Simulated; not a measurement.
# RbAl2: from a guess to a relaxed structure

The task: take a trial cell of RbAl2 to zero force and stress, then test the end with a random kick.

Computed with an electronic-structure code (DFT PBE, scalar-relativistic, plane waves, PAW, unless a step's input says otherwise).

## Step 1: The system as given

Symmetry: Fd-3m, No. 227, cubic system. The conventional cell has a = 8.178 Å, b = 8.178 Å, c = 8.178 Å, α = 90.00°, β = 90.00°, γ = 90.00°. Rb (site symmetry -43m) has 12 Al at 3.39 Å and 4 Rb at 3.54 Å in its first shell of neighbours. Around Al (site symmetry -3m) lie 6 Al at 2.89 Å and 6 Rb at 3.39 Å.

Coordinates:

```cif
data_structure
_symmetry_space_group_name_H-M 'P 1'
_symmetry_Int_Tables_number 1
_cell_length_a 5.7829
_cell_length_b 5.7829
_cell_length_c 5.7829
_cell_angle_alpha 60.000
_cell_angle_beta 60.000
_cell_angle_gamma 60.000
_cell_volume 136.75
loop_
_atom_site_label
_atom_site_type_symbol
_atom_site_fract_x
_atom_site_fract_y
_atom_site_fract_z
_atom_site_occupancy
Rb1 Rb 0.50000 0.50000 0.50000 1
Rb2 Rb 0.75000 0.75000 0.75000 1
Al1 Al 0.12500 0.12500 0.12500 1
Al2 Al 0.62500 0.12500 0.12500 1
Al3 Al 0.12500 0.12500 0.62500 1
Al4 Al 0.12500 0.62500 0.12500 1
```

A structure generator made this guess: species swapped into a database cell of PrPt2 (Fd-3m, No. 227), with Rb on the Pr sites and Al on the Pt sites. Lengths come from tabulated atomic sizes and are only a guess.

## Step 2: Probe: one point on a coarse mesh

Input file input.yaml:

```yaml
crystal:
  lattice:
    - [0.0, 4.08911655, 4.08911655]
    - [4.08911655, 0.0, 4.08911655]
    - [4.08911655, 4.08911655, 0.0]
  atoms:
    - { symbol: Rb, position: [0.5, 0.5, 0.5] }
    - { symbol: Rb, position: [0.75, 0.75, 0.75] }
    - { symbol: Al, position: [0.125, 0.125, 0.125] }
    - { symbol: Al, position: [0.625, 0.125, 0.125] }
    - { symbol: Al, position: [0.125, 0.125, 0.625] }
    - { symbol: Al, position: [0.125, 0.625, 0.125] }
basis:
  ecutwfc: 420
kpoints:
  mp_grid: { grid: [4, 4, 4] }
hamiltonian:
  xc: pbe
scf:
  occupations: { method: gaussian, width: 0.1 }
  lower_state_search: "off"
output:
  forces: true
  stress: true
  eigenvalues: true
```

Launch:

```bash
dft run input.yaml --threads 1 --pin off --max-ram 2560MiB --backend cpu --events-out ev --progress --plain --runs-dir out
```

Output, shortened:

```text
Warning: RAYON_NUM_THREADS=1 ignored (pool sized by the plan → 1); use --threads N
[...]
Pseudopotentials: kind: paw
Pseudopotential: Rb, paw, valence charge 9, recommended cutoff 420 eV (normal), Rb.paw
Pseudopotential: Al, paw, valence charge 3, recommended cutoff 420 eV (normal), Al.paw
Functional definition: PBE
[...]
Crystal: 6 atoms, lattice volume = 136.747 Å³
Basis set: ecut = 420 eV, 2685 PW (Γ), exchange–correlation on 80×80×80 points (8 copies of the dense FFT grid, shifted against one another)
Bands: 21, of which v1, the nominal top of the filled ones, is band 15 counted from 1 (14 counted from 0)
Symmetry: 48 space group operations
Space group: Fd-3m (ITA 227), of the structure as read, at distance tolerance 5.2e-5 Å
[...]
  atom   1  Rb    -0.00000000    -0.00000000    -0.00000000
  atom   2  Rb    -0.00000000     0.00000000     0.00000000
  atom   3  Al    -0.00000000     0.00000000     0.00000000
  atom   4  Al    -0.00000000     0.00000000    -0.00000000
  atom   5  Al    -0.00000000     0.00000000     0.00000000
  atom   6  Al    -0.00000000     0.00000000     0.00000000
[...]
--- Stress (GPa, compression-positive) ---
        6.717854      -0.000000      -0.000000
       -0.000000       6.717854       0.000000
       -0.000000       0.000000       6.717854
  P = ⅓ Tr σ = 6.7179 GPa (67.179 kbar)
--- Band table (eV; the first three rows and the last of 8) ---
  k-point 0: bands = ["-19.9943", "-19.7715", "-4.4719", "-4.4719", "-4.4719", "-3.9961", "-3.9961", "-3.9961", "-1.0147", "3.8434", "4.8422", "4.8422", "4.8422", "6.0180", "6.0180", "6.0180", "6.4220", "6.4220", "9.7569", "12.4015", "12.4015"]
[...]
```

It took 1.5 s on 1 thread of Intel Xeon 6975P-C (Granite Rapids), shared host; peak memory 0.4 GiB.

From the probe: pressure 6.7 GPa, largest force 0.00 eV/Å, gap on this mesh none (metal). A cheap, loose relaxation comes first.

## Step 3: Rough relaxation on the coarse mesh

input.yaml: that of step 2 with these lines changed.

```diff
@@ -25 +25,6 @@
   eigenvalues: true
+relax:
+  adjacent_minimum: "off"
+  f_tol: 0.04
+  max_steps: 70
+  cell: { stress_tol: 0.4 }
```

Launch:

```bash
dft run input.yaml --threads 1 --pin off --max-ram 2560MiB --backend cpu --events-out ev --progress --plain --runs-dir out
```

Output:

```text
Warning: RAYON_NUM_THREADS=1 ignored (pool sized by the plan → 1); use --threads N
Engine: dft, x86_64-unknown-linux-gnu
[... 4 set-up lines as earlier in the session ...]
  parameter kappa = 0.804
  parameter beta = 0.06672455060314922
  exchange = pbe_x(kappa = kappa, mu = beta*pi^2/3)
  correlation = pbe_c(beta = beta)
Crystal: 6 atoms, lattice volume = 136.747 Å³
Basis set: ecut = 420 eV, 2685 PW (Γ), exchange–correlation on 80×80×80 points (8 copies of the dense FFT grid, shifted against one another)
Bands: 21, of which v1, the nominal top of the filled ones, is band 15 counted from 1 (14 counted from 0)
[... 2 set-up lines as earlier in the session ...]
k-points: 8 of 64
Non-local potential: Rb, projectors of the file, l = 0: 3, l = 1: 2, l = 2: 2
Non-local potential: Al, projectors of the file, l = 0: 2, l = 1: 2, l = 2: 1
PAW form: soft (Blöchl's): semilocal exchange-correlation on the pseudo side does not see the compensation charge
PAW one-centre angular grid: Rb, 110 points (default); XC on 64 Gauss nodes
PAW one-centre angular grid: Al, 110 points (default); XC on 64 Gauss nodes
Initial density: superposition of atomic densities (neutral atoms: chi_scale 0, normalization atom), corrected by the library's trained network
Initial wavefunctions: pseudopotential atomic-orbital guess
Functional: x = pbe(κ = 0.804, μ = 0.2195149727645171), c = pbe(β = 0.06672455060314922)
SCF iter   1: F=—  HF=-8682.204534 eV  |F-HF|=—  |Δ(HF+E_count)|=         —  Δρ=1.36e-3  dr2=2.25e-3  ethr=1.77e-3  ⟨swp⟩=10.4  Hψ=1070  notcnv=0
preconditioner: auto → none  [insulator: Δε(μ)=0.107 eV  Ē_g=9.181 eV  σ=0.100 eV  W_gap=0.52  n_scr=14 (ndim 8)  ℏωp=16.2 eV  f_vac=0.000  D(μ)=5.93/eV (n_scr^D=58)  ε∞_Penn≈4.1]
SCF iter   2: F=—  HF=-8682.204549 eV  |F-HF|=—  |Δ(HF+E_count)|=   1.48e-5  Δρ=6.39e-4  dr2=4.82e-4  ethr=7.49e-6  ⟨swp⟩=2.5  Hψ=349  notcnv=0
SCF iter   3: F=—  HF=-8682.204580 eV  |F-HF|=—  |Δ(HF+E_count)|=   3.16e-5  Δρ=8.62e-5  dr2=1.67e-5  ethr=1.61e-6  ⟨swp⟩=2.9  Hψ=288  notcnv=0
SCF iter   4: F=—  HF=-8682.204663 eV  |F-HF|=—  |Δ(HF+E_count)|=   8.29e-5  Δρ=3.42e-5  dr2=8.91e-7  ethr=5.57e-8  ⟨swp⟩=2.0  Hψ=219  notcnv=0
iter 5 did not close the SCF: its close was put off for the readings that it lacked (scf_convergence_deferred on its scf_iter line)
SCF iter   5: F=-8682.204663 eV  HF=-8682.204663 eV  |F-HF|=1.21e-8  |Δ(HF+E_count)|=   5.85e-8  Δρ=1.09e-5  dr2=9.53e-8  ethr=2.97e-9  ⟨swp⟩=2.4  Hψ=291  notcnv=0
SCF iter   6: F=-8682.204663 eV  HF=-8682.204663 eV  |F-HF|=2.28e-9  |Δ(HF+E_count)|=   3.08e-8  Δρ=1.41e-6  dr2=3.15e-9  ethr=3.18e-10  ⟨swp⟩=6.6  Hψ=834  notcnv=0
SCF 1 converged in 6 iterations: F = -8682.204663 eV  dr2 = 3.15e-9
relax step   1: F+E_penalty+E_count = -8682.20466342 eV  Δ(F+E_penalty+E_count) = +0.000e0 eV  max|allowed force component| = 1.349e-17 eV/Å  Δτ_max = 0.0000 Å  P = +6.718 GPa  Ω = 136.747 Å³  (6 SCF iters, dr2 threshold 1.00e-7 eV, accepted)
Crystal: 6 atoms, lattice volume = 157.737 Å³
Basis set: ecut = 420 eV, 3119 PW (Γ), exchange–correlation on 80×80×80 points (8 copies of the dense FFT grid, shifted against one another)
Initial density: handed on by an earlier stage of this run
Initial wavefunctions: those handed on with the density
iter 1 solved again at ethr=7.20e-5 eV; its pass at ethr=3.10e-3 eV (dr2=2.16e-2 eV) is discarded
SCF iter   1: F=—  HF=-8682.636661 eV  |F-HF|=—  |Δ(HF+E_count)|=         —  Δρ=2.70e-3  dr2=2.23e-2  ethr=7.20e-5  ⟨swp⟩=1.0  Hψ=1063  notcnv=0
preconditioner: auto → Kerker (q_TF=auto, 2.069 Å⁻¹)  [metal: Δε(μ)=0.059 eV  Ē_g=9.049 eV  σ=0.100 eV  W_gap=0.30  n_scr=14 (ndim 8)  ℏωp=15.1 eV  f_vac=0.000  D(μ)=9.09/eV (n_scr^D=88)]
SCF iter   2: F=—  HF=-8682.629856 eV  |F-HF|=—  |Δ(HF+E_count)|=   6.81e-3  Δρ=1.70e-3  dr2=9.81e-3  ethr=7.20e-5  ⟨swp⟩=1.0  Hψ=168  notcnv=0
SCF iter   3: F=—  HF=-8682.626409 eV  |F-HF|=—  |Δ(HF+E_count)|=   3.45e-3  Δρ=4.29e-4  dr2=4.80e-4  ethr=3.27e-5  ⟨swp⟩=2.6  Hψ=273  notcnv=0
SCF iter   4: F=—  HF=-8682.626313 eV  |F-HF|=—  |Δ(HF+E_count)|=   9.54e-5  Δρ=8.12e-5  dr2=2.13e-5  ethr=1.60e-6  ⟨swp⟩=2.6  Hψ=299  notcnv=0
SCF iter   5: F=—  HF=-8682.626313 eV  |F-HF|=—  |Δ(HF+E_count)|=   4.26e-7  Δρ=2.61e-5  dr2=1.89e-6  ethr=7.09e-8  ⟨swp⟩=3.0  Hψ=294  notcnv=0
SCF iter   6: F=-8682.626313 eV  HF=-8682.626313 eV  |F-HF|=7.06e-9  |Δ(HF+E_count)|=   1.65e-8  Δρ=5.27e-6  dr2=4.01e-8  ethr=2.00e-9  ⟨swp⟩=7.5  Hψ=865  notcnv=0
SCF 2 converged in 6 iterations: F = -8682.626313 eV  dr2 = 4.01e-8
relax step   2: F+E_penalty+E_count = -8682.62631275 eV  Δ(F+E_penalty+E_count) = -4.216e-1 eV  max|allowed force component| = 8.250e-17 eV/Å  Δτ_max = 0.0000 Å  P = +0.564 GPa  Ω = 157.737 Å³  energy of the carried Pulay correction = -3.903e-3 eV  (6 SCF iters, dr2 threshold 6.00e-7 eV, accepted)
Crystal: 6 atoms, lattice volume = 159.985 Å³
iter 1 solved again at ethr=2.39e-7 eV; its pass at ethr=3.10e-3 eV (dr2=7.16e-5 eV) is discarded
SCF iter   1: F=—  HF=-8682.630940 eV  |F-HF|=—  |Δ(HF+E_count)|=         —  Δρ=2.23e-4  dr2=1.02e-4  ethr=2.39e-7  ⟨swp⟩=4.0  Hψ=1140  notcnv=0
preconditioner: auto → Kerker (q_TF=auto, 2.064 Å⁻¹)  [metal: Δε(μ)=0.031 eV  Ē_g=8.930 eV  σ=0.100 eV  W_gap=0.17  n_scr=26 (ndim 8)  ℏωp=15.0 eV  f_vac=0.000  D(μ)=9.54/eV (n_scr^D=112)]
SCF iter   2: F=—  HF=-8682.630875 eV  |F-HF|=—  |Δ(HF+E_count)|=   6.48e-5  Δρ=1.42e-4  dr2=4.40e-5  ethr=2.39e-7  ⟨swp⟩=1.0  Hψ=168  notcnv=0
SCF iter   3: F=—  HF=-8682.630862 eV  |F-HF|=—  |Δ(HF+E_count)|=   1.36e-5  Δρ=3.13e-5  dr2=2.08e-6  ethr=1.47e-7  ⟨swp⟩=2.6  Hψ=295  notcnv=0
SCF iter   4: F=-8682.630861 eV  HF=-8682.630861 eV  |F-HF|=3.18e-8  |Δ(HF+E_count)|=   2.58e-7  Δρ=4.99e-6  dr2=8.55e-8  ethr=2.00e-9  ⟨swp⟩=6.4  Hψ=824  notcnv=0
SCF 3 converged in 4 iterations: F = -8682.630861 eV  dr2 = 8.55e-8
relax step   3: F+E_penalty+E_count = -8682.63086138 eV  Δ(F+E_penalty+E_count) = -4.549e-3 eV  max|allowed force component| = 5.050e-17 eV/Å  Δτ_max = 0.0000 Å  P = +0.145 GPa  Ω = 159.985 Å³  energy of the carried Pulay correction = -4.288e-3 eV  (4 SCF iters, dr2 threshold 6.00e-7 eV, accepted)
Basis set: ecut = 420 eV, 3119 PW (Γ), exchange–correlation on 90×90×90 points (8 copies of the dense FFT grid, shifted against one another)
Initial wavefunctions: pseudopotential atomic-orbital guess (no wavefunctions were taken with the density)
iter 1 solved again at ethr=1.51e-7 eV; its pass at ethr=3.10e-3 eV (dr2=4.53e-5 eV) is discarded
SCF iter   1: F=—  HF=-8682.638758 eV  |F-HF|=—  |Δ(HF+E_count)|=         —  Δρ=1.03e-4  dr2=1.72e-6  ethr=1.51e-7  ⟨swp⟩=3.4  Hψ=1551  notcnv=0
preconditioner: auto → Kerker (q_TF=auto, 2.064 Å⁻¹)  [metal: Δε(μ)=0.031 eV  Ē_g=8.926 eV  σ=0.100 eV  W_gap=0.18  n_scr=26 (ndim 8)  ℏωp=15.0 eV  f_vac=0.000  D(μ)=9.55/eV (n_scr^D=112)]
SCF iter   2: F=—  HF=-8682.638848 eV  |F-HF|=—  |Δ(HF+E_count)|=   9.04e-5  Δρ=5.48e-5  dr2=4.75e-7  ethr=5.72e-9  ⟨swp⟩=2.0  Hψ=267  notcnv=0
SCF iter   3: F=—  HF=-8682.638860 eV  |F-HF|=—  |Δ(HF+E_count)|=   1.18e-5  Δρ=2.55e-6  dr2=8.10e-9  ethr=1.58e-9  ⟨swp⟩=2.0  Hψ=280  notcnv=0
SCF iter   4: F=-8682.638860 eV  HF=-8682.638860 eV  |F-HF|=1.02e-9  |Δ(HF+E_count)|=   1.68e-8  Δρ=6.71e-7  dr2=2.11e-9  ethr=1.28e-11  ⟨swp⟩=7.4  Hψ=837  notcnv=0
SCF 4 converged in 4 iterations: F = -8682.638860 eV  dr2 = 2.11e-9
relax step   4: F+E_penalty+E_count = -8682.63886017 eV  Δ(F+E_penalty+E_count) = -7.999e-3 eV  max|allowed force component| = 5.725e-17 eV/Å  Δτ_max = 0.0000 Å  P = +0.200 GPa  Ω = 159.985 Å³  stress off target by 2.00e-1 GPa  SCF on the basis re-selected at this cell (its energy is not comparable with the rows above)  (4 SCF iters)
basis re-selected at this cell: Δ(F+E_penalty+E_count) = -7.999e-3 eV, ΔP = +0.055 GPa vs the last step (what re-selecting the basis moved, of the pressure what is left beyond the Pulay correction that the steps carried, after the strain that the cell walked since its last selection, with what the two solves' SCF thresholds leave and, on support functions, any second-order correction that the steps lacked; it is no measure of the basis error at this ecutwfc). The dense FFT grid was sized anew with the basis: this SCF ran on 45×45×45 points, the steps before it on 40×40×40, so part of this shift can come from that change (see relax.cell in the input reference). This SCF's stress stands 2.00e-1 GPa from its target on what of the cell is left free (relax.cell.stress_tol is 4.00e-1 GPa) and its largest allowed force component is 5.72e-17 eV/Å (relax.f_tol is 4.00e-2 eV/Å): within both
SCF converged after 4 iterations
Free energy (F): -8682.638860 eV
Harris-Foulkes:  -8682.638860 eV  (|F-HF|=1.02e-9)
Internal energy: -8682.591123 eV  (E = F + TS)
E sigma→0 (E₀):  -8682.614992 eV
Entropy (-TS):   -0.047737 eV (-7.956 meV/atom)
Fermi energy:    5.747411 eV
--- Per-component energies (eV) ---
  E_band       = -114.259916
  E_kinetic    = 468.780088
  E_local      = -1099.263962  (includes V_loc(G=0)·N_el)
  E_nonlocal   = 389.466384
  E_hartree    = 299.237868
  E_xc         = -415.493098
  E_vxc        = -383.660383  (∫ρ·V_xc dr)
  E_paw        = -7104.780752  (= ΣΔE_a)
  E_vpaw       = -88.057051  (= ΣTr[D̂ρ^β])
  E_aug_tail   = -0.000009  (compensation charges beyond the density's cutoff)
  E_ewald      = -1220.537642
  E_smearing   = -0.047737  (= −TS)
  E_closure    = -0.000000  (closes the sum)
  Σ components = -8682.638860   (vs F -8682.638860, Δ=0.00e0)
--- Forces (eV/Å), atoms counted from 1 ---
  atom   1  Rb    -0.00000000    -0.00000000    -0.00000000
  atom   2  Rb     0.00000000     0.00000000     0.00000000
  atom   3  Al     0.00000000     0.00000000     0.00000000
  atom   4  Al    -0.00000000    -0.00000000     0.00000000
  atom   5  Al     0.00000000     0.00000000    -0.00000000
  atom   6  Al    -0.00000000     0.00000000    -0.00000000
  max |Σ_I F_I| component: 4.63e-18 eV/Å
--- Stress (GPa, compression-positive) ---
        0.200076      -0.000000      -0.000000
       -0.000000       0.200076      -0.000000
       -0.000000      -0.000000       0.200076
  P = ⅓ Tr σ = 0.2001 GPa (2.001 kbar)
--- Band table (eV; the first three rows and the last of 8) ---
  k-point 0: bands = ["-21.4785", "-21.3533", "-5.8394", "-5.8394", "-5.8394", "-5.5013", "-5.5013", "-5.5013", "-1.8125", "2.8708", "3.3230", "3.3230", "3.3230", "4.6759", "4.6759", "4.6759", "5.2529", "5.2529", "8.0964", "10.4261", "10.4261"]
  k-point 1: bands = ["-21.4653", "-21.3664", "-5.9031", "-5.8791", "-5.8791", "-5.4964", "-5.4625", "-5.4625", "-1.3943", "1.4000", "2.9601", "2.9601", "3.7613", "4.9715", "4.9715", "5.8005", "6.0315", "6.0315", "9.1394", "9.2479", "9.8303"]
  k-point 2: bands = ["-21.4470", "-21.3846", "-5.9812", "-5.9120", "-5.9120", "-5.4655", "-5.4305", "-5.4305", "-0.7107", "0.3239", "2.7278", "2.7278", "3.6360", "5.2220", "5.2220", "7.3204", "7.3204", "8.0042", "8.0972", "8.0972", "8.1799"]
  k-point 7: bands = ["-21.4158", "-21.4158", "-6.0178", "-6.0178", "-5.6954", "-5.6954", "-5.3656", "-5.3656", "-0.1524", "-0.1524", "2.3360", "2.3360", "5.3821", "5.3821", "5.4322", "5.4322", "7.5559", "7.5559", "8.4689", "8.4689", "9.7480"]
--- Relaxed structure (3 steps of the walk, 3 accepted, 1 SCFs on fresh bases) ---
  F+E_penalty+E_count = -8682.63886017 eV   max|allowed force component| = 5.725e-17 eV/Å   (the final SCF, on the basis selected at the relaxed cell)
  cell:  # Å, volume = 159.9850 Å³
    - [-2.292917414803017e-34, 4.308735168176256, 4.308735168176256]
    - [4.308735168176256, -2.8024546180925743e-34, 4.308735168176256]
    - [4.308735168176256, 4.308735168176256, -5.6049092361851485e-34]
  atoms:
    - { symbol: Rb, position: [0.5, 0.5, 0.5] }
    - { symbol: Rb, position: [0.75, 0.75, 0.75] }
    - { symbol: Al, position: [0.125, 0.125, 0.125] }
    - { symbol: Al, position: [0.625, 0.125, 0.125] }
    - { symbol: Al, position: [0.125, 0.125, 0.625] }
    - { symbol: Al, position: [0.125, 0.625, 0.125] }
```

Run time: 4.8 s. Hardware: 1 thread of Intel Xeon 6975P-C (Granite Rapids), shared host; peak memory 0.46 GiB.

The steps of the relaxation:

```csv
step,energy from step 1 (eV/cell),largest force component (eV/Å),pressure (GPa),volume (Å³)
1,0.0000,0.0000,6.72,136.75
2,-0.4217,0.0000,0.56,157.74
3,-0.4262,0.0000,0.15,159.99
4,-0.4342,0.0000,0.20,159.99
```

Step 1 is the start. Step 4 repeats the geometry before it on a plane-wave basis chosen anew for that cell, so its energy need not be comparable with the rows above.

Lengths and angles in the start's conventional setting:

|  | before | after | change |
| --- | --- | --- | --- |
| a (Å) | 8.178 | 8.617 | +5.4 % |
| b (Å) | 8.178 | 8.617 | +5.4 % |
| c (Å) | 8.178 | 8.617 | +5.4 % |
| volume (Å³/atom) | 22.79 | 26.66 | +17.0 % |
| shortest distance (Å) | 2.891 | 3.047 | +5.4 % |
| space group (0.01 Å) | Fd-3m | Fd-3m | same |

The run keeps the 48 symmetry operations of the start, so it could not have lowered the symmetry.

(Continued in part 2 of 3.)
